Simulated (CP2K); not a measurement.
# GeO (SMILES [O]=[Ge]): a chain of runs, part 2 of 2

CP2K 2026.2. Earlier steps stand in the parts before.

### Step 3. The doublet cation: energy and gradient at UPBE/pcseg-1 (epsfit 0.0001) (run 2)

File qs.inp:

```
&GLOBAL
    PROJECT qs
    RUN_TYPE ENERGY_FORCE
    PRINT_LEVEL MEDIUM
&END

&FORCE_EVAL
    METHOD QS
    &DFT
        BASIS_SET_FILE_NAME ./pcseg_1.basis
        POTENTIAL_FILE_NAME POTENTIAL
        CHARGE 1
        MULTIPLICITY 2
        SPIN_POLARIZED T
        ! Quickstep
        &QS
            METHOD GAPW
            EPS_DEFAULT 1.0E-10
            EPSFIT 1.0E-04
        &END
        ! plane-wave cutoff in Ry
        &MGRID
            CUTOFF 280
            REL_CUTOFF 50
            NGRIDS 4
        &END
        ! cluster boundary conditions
        &POISSON
            PERIODIC NONE
            POISSON_SOLVER MULTIPOLE
        &END
        ! self-consistent field
        &SCF
            SCF_GUESS ATOMIC
            EPS_SCF 1.0E-06
            MAX_SCF 40
            &OT
                MINIMIZER DIIS
                PRECONDITIONER FULL_ALL
            &END
            &OUTER_SCF
                EPS_SCF 1.0E-06
                MAX_SCF 10
            &END
        &END
        &XC
            &XC_FUNCTIONAL
                &GGA_X_PBE
                &END
                &GGA_C_PBE
                &END
            &END
        &END
        ! extra output
        &PRINT
            &MOMENTS
                PERIODIC F
                REFERENCE COM
                MAX_MOMENT 1
            &END
            &MO_CUBES
                NLUMO 5
                NHOMO -1
                WRITE_CUBE F
            &END
            &HIRSHFELD OFF
            &END
        &END
    &END
    ! structure
    &SUBSYS
        &CELL
            ABC 7 7 8.6
            PERIODIC NONE
        &END
        &COORD
            UNIT bohr
            O      0.0000000     0.0000000    -0.0435393
            Ge     0.0000000     0.0000000     3.0226736
        &END
        &TOPOLOGY
            &CENTER_COORDINATES
            &END
        &END
        &KIND O
            BASIS_SET pcseg-1
            POTENTIAL ALL
        &END
        &KIND Ge
            BASIS_SET pcseg-1
            POTENTIAL ALL
        &END
    &END
    &PRINT
        &FORCES ON
        &END
    &END
&END
```

The run is started by

```console
$ OMP_NUM_THREADS=2 cp2k.psmp qs.inp > qs.out
```

The program printed, shortened:

```text
CP2K| version string:                                       CP2K version 2026.2
[...]
 GLOBAL| Method name                                                        CP2K
[...]
 GLOBAL| Run type                                                   ENERGY_FORCE
[...]
 DFT| Spin unrestricted (spin-polarized) Kohn-Sham calculation               UKS
 DFT| Multiplicity                                                             2
[...]
 DFT| Charge                                                                   1
[...]
 FUNCTIONAL| GGA_X_PBE:
[...]
 FUNCTIONAL| GGA_C_PBE:
[...]
 QS| Method:                                                                GAPW
[...]
 QS| Density cutoff [a.u.]:                                                140.0
[...]
 QS| Relative density cutoff [a.u.]:                                        25.0
[...]
                             - Atoms:                                          2
[...]
                             - Spherical basis functions:                     41
[...]
 Number of electrons:                                                         20
[...]
     1 OT DIIS     0.15E+00    0.4     0.53411792     -2055.8787883465 -2.06E+03
[...]
    12 OT DIIS     0.15E+00    0.4     0.00000084     -2151.1992045066 -1.98E-06
  *** SCF run converged in    12 steps ***
[...]
  Overlap energy of the core charge distribution:               0.00002046559142
  Self energy of the core charge distribution:               -607.84542907314869
  Core Hamiltonian energy:                                  -1711.19998386446423
  Hartree energy:                                              65.09257924298304
  Exchange-correlation energy:                                -14.20667102321644
[...]
  Dipole moment [Debye]
    X= -0.1914707E-04 Y=  0.6241218E-04 Z=  0.3057948E+01  Total=      3.0579479
[...]
 HOMO - LUMO gap [eV] :    0.758423
[...]
 ENERGY| Total FORCE_EVAL ( QS ) energy [hartree]          -2151.199209022790455
 FORCES| Atomic forces [hartree/bohr]
 FORCES|   Atom     x               y               z               |f|
 FORCES|      1 -3.99277276E-07  5.24128251E-07 -3.73809791E-02   3.73809791E-02
 FORCES|      2  4.02639046E-07 -5.04354884E-07  3.72829798E-02   3.72829798E-02
 FORCES| Sum     3.36176990E-09  1.97733671E-08 -9.79993267E-05
 FORCES| Total atomic force                                       9.79993287E-05
[...]
```

It took 39 s on 2 threads of Arm Neoverse V1, shared host; peak memory 0.42 GiB.

Runs 3 to 5 aren't shown in full; the table further down has their settings and results.

### Step 4. The doublet cation: energy and forces at UPBE/pcseg-1 (epsfit 1e-06) (run 6)

File mol.inp:

```
&GLOBAL
   PROJECT mol
   RUN_TYPE ENERGY_FORCE
   PRINT_LEVEL MEDIUM
&END GLOBAL

&FORCE_EVAL
   METHOD QUICKSTEP
   &DFT
      BASIS_SET_FILE_NAME ./pcseg_1.basis
      POTENTIAL_FILE_NAME POTENTIAL
      CHARGE 1
      MULTIPLICITY 2
      LSD T
      &QS
         METHOD GAPW
         EPS_DEFAULT 1.0E-10
         EPSFIT 1.0E-06
      &END QS
      &MGRID
         CUTOFF 280
         REL_CUTOFF 50
         NGRIDS 4
      &END MGRID
      &POISSON
         PERIODIC NONE
         POISSON_SOLVER MULTIPOLE
      &END POISSON
      &SCF
         SCF_GUESS ATOMIC
         EPS_SCF 1.0E-06
         MAX_SCF 40
         &OT ON
            MINIMIZER DIIS
            PRECONDITIONER FULL_ALL
         &END OT
         &OUTER_SCF
            EPS_SCF 1.0E-06
            MAX_SCF 10
         &END OUTER_SCF
      &END SCF
      &XC
         &XC_FUNCTIONAL
            &GGA_X_PBE
            &END GGA_X_PBE
            &GGA_C_PBE
            &END GGA_C_PBE
         &END XC_FUNCTIONAL
      &END XC
      &PRINT
         &MOMENTS
            PERIODIC F
            REFERENCE COM
            MAX_MOMENT 1
         &END MOMENTS
         &MO_CUBES
            NLUMO 5
            NHOMO -1
            WRITE_CUBE F
         &END MO_CUBES
         &HIRSHFELD OFF
         &END HIRSHFELD
      &END PRINT
   &END DFT
   &SUBSYS
      &CELL
         ABC [angstrom] 7 7 8.6
         PERIODIC NONE
      &END CELL
      &COORD
         UNIT bohr
         O      0.0000000     0.0000000    -0.0435393
         Ge     0.0000000     0.0000000     3.0226736
      &END COORD
      &TOPOLOGY
         &CENTER_COORDINATES
         &END CENTER_COORDINATES
      &END TOPOLOGY
      &KIND O
         BASIS_SET pcseg-1
         POTENTIAL ALL
      &END KIND
      &KIND Ge
         BASIS_SET pcseg-1
         POTENTIAL ALL
      &END KIND
   &END SUBSYS
   &PRINT
      &FORCES ON
      &END FORCES
   &END PRINT
&END FORCE_EVAL
```

The run is started by

```console
$ OMP_NUM_THREADS=2 cp2k.psmp mol.inp > mol.out
```

The program printed, shortened:

```text
CP2K| version string:                                       CP2K version 2026.2
[...]
 GLOBAL| Method name                                                        CP2K
[...]
 GLOBAL| Run type                                                   ENERGY_FORCE
[...]
 DFT| Spin unrestricted (spin-polarized) Kohn-Sham calculation               UKS
 DFT| Multiplicity                                                             2
[...]
 DFT| Charge                                                                   1
[...]
 FUNCTIONAL| GGA_X_PBE:
[...]
 FUNCTIONAL| GGA_C_PBE:
[...]
 QS| Method:                                                                GAPW
[...]
 QS| Density cutoff [a.u.]:                                                140.0
[...]
 QS| Relative density cutoff [a.u.]:                                        25.0
[...]
                             - Atoms:                                          2
[...]
                             - Spherical basis functions:                     41
[...]
 Number of electrons:                                                         20
[...]
     1 OT DIIS     0.15E+00    0.4     0.53411826     -2055.8805793023 -2.06E+03
[...]
    11 OT DIIS     0.15E+00    0.4     0.00000093     -2151.2011410716 -3.64E-06
  *** SCF run converged in    11 steps ***
[...]
  Overlap energy of the core charge distribution:               0.00002046559142
  Self energy of the core charge distribution:               -607.84542907314869
  Core Hamiltonian energy:                                  -1711.20156680510900
  Hartree energy:                                              88.44982679635001
  Exchange-correlation energy:                                -20.36732483678157
[...]
  Dipole moment [Debye]
    X=  0.1652286E-05 Y= -0.4056581E-05 Z=  0.3056119E+01  Total=      3.0561193
[...]
 HOMO - LUMO gap [eV] :    0.758033
[...]
 ENERGY| Total FORCE_EVAL ( QS ) energy [hartree]          -2151.201143854460497
 FORCES| Atomic forces [hartree/bohr]
 FORCES|   Atom     x               y               z               |f|
 FORCES|      1 -3.82755070E-07  1.92077772E-07 -3.50584542E-02   3.50584542E-02
 FORCES|      2  4.04289606E-07 -2.08690480E-07  3.70013541E-02   3.70013541E-02
 FORCES| Sum     2.15345362E-08 -1.66127080E-08  1.94289992E-03
 FORCES| Total atomic force                                       1.94289992E-03
[...]
```

Run time: 38 s. Hardware: 2 threads of Arm Neoverse V1, shared host; peak memory 0.42 GiB.

### Step 5. The series

| run | level | epsfit | iteration cap | partner | energy (Eh) | wall time |
| --- | --- | --- | --- | --- | --- | --- |
| 1 | PBE/pcseg-1 (epsfit 0.0001) | 0.0001 | 100 | base | not converged | 21 s |
| 2 | UPBE/pcseg-1 (epsfit 0.0001) | 0.0001 | 40 | cation | -2151.199209 | 39 s |
| 3 | PBE/pcseg-1 (epsfit 1e-05) | 1e-05 | 100 | base | not converged | 21 s |
| 4 | UPBE/pcseg-1 (epsfit 1e-05) | 1e-05 | 40 | cation | -2151.200636 | 38 s |
| 5 | PBE/pcseg-1 (epsfit 1e-06) | 1e-06 | 100 | base | not converged | 21 s |
| 6 | UPBE/pcseg-1 (epsfit 1e-06) | 1e-06 | 40 | cation | -2151.201144 | 38 s |

### Step 6. Summary of results

What follows sums up all 2 parts.

```
                                                 quantity           value
                      doublet cation, run 6: total energy  -2151.20114 Eh
doublet cation, run 6: HOMO energy (highest over α and β)       -15.80 eV
 doublet cation, run 6: LUMO energy (lowest over α and β)       -15.04 eV
                              doublet cation, run 6: ⟨S²⟩           0.754
          doublet cation, run 6: largest force on an atom      1.903 eV/Å
```

What this shows: Over the runs the total energy spans 0.053 eV. All runs together took 3 min, the longest 39 s. 3 of the 6 runs did not end normally.
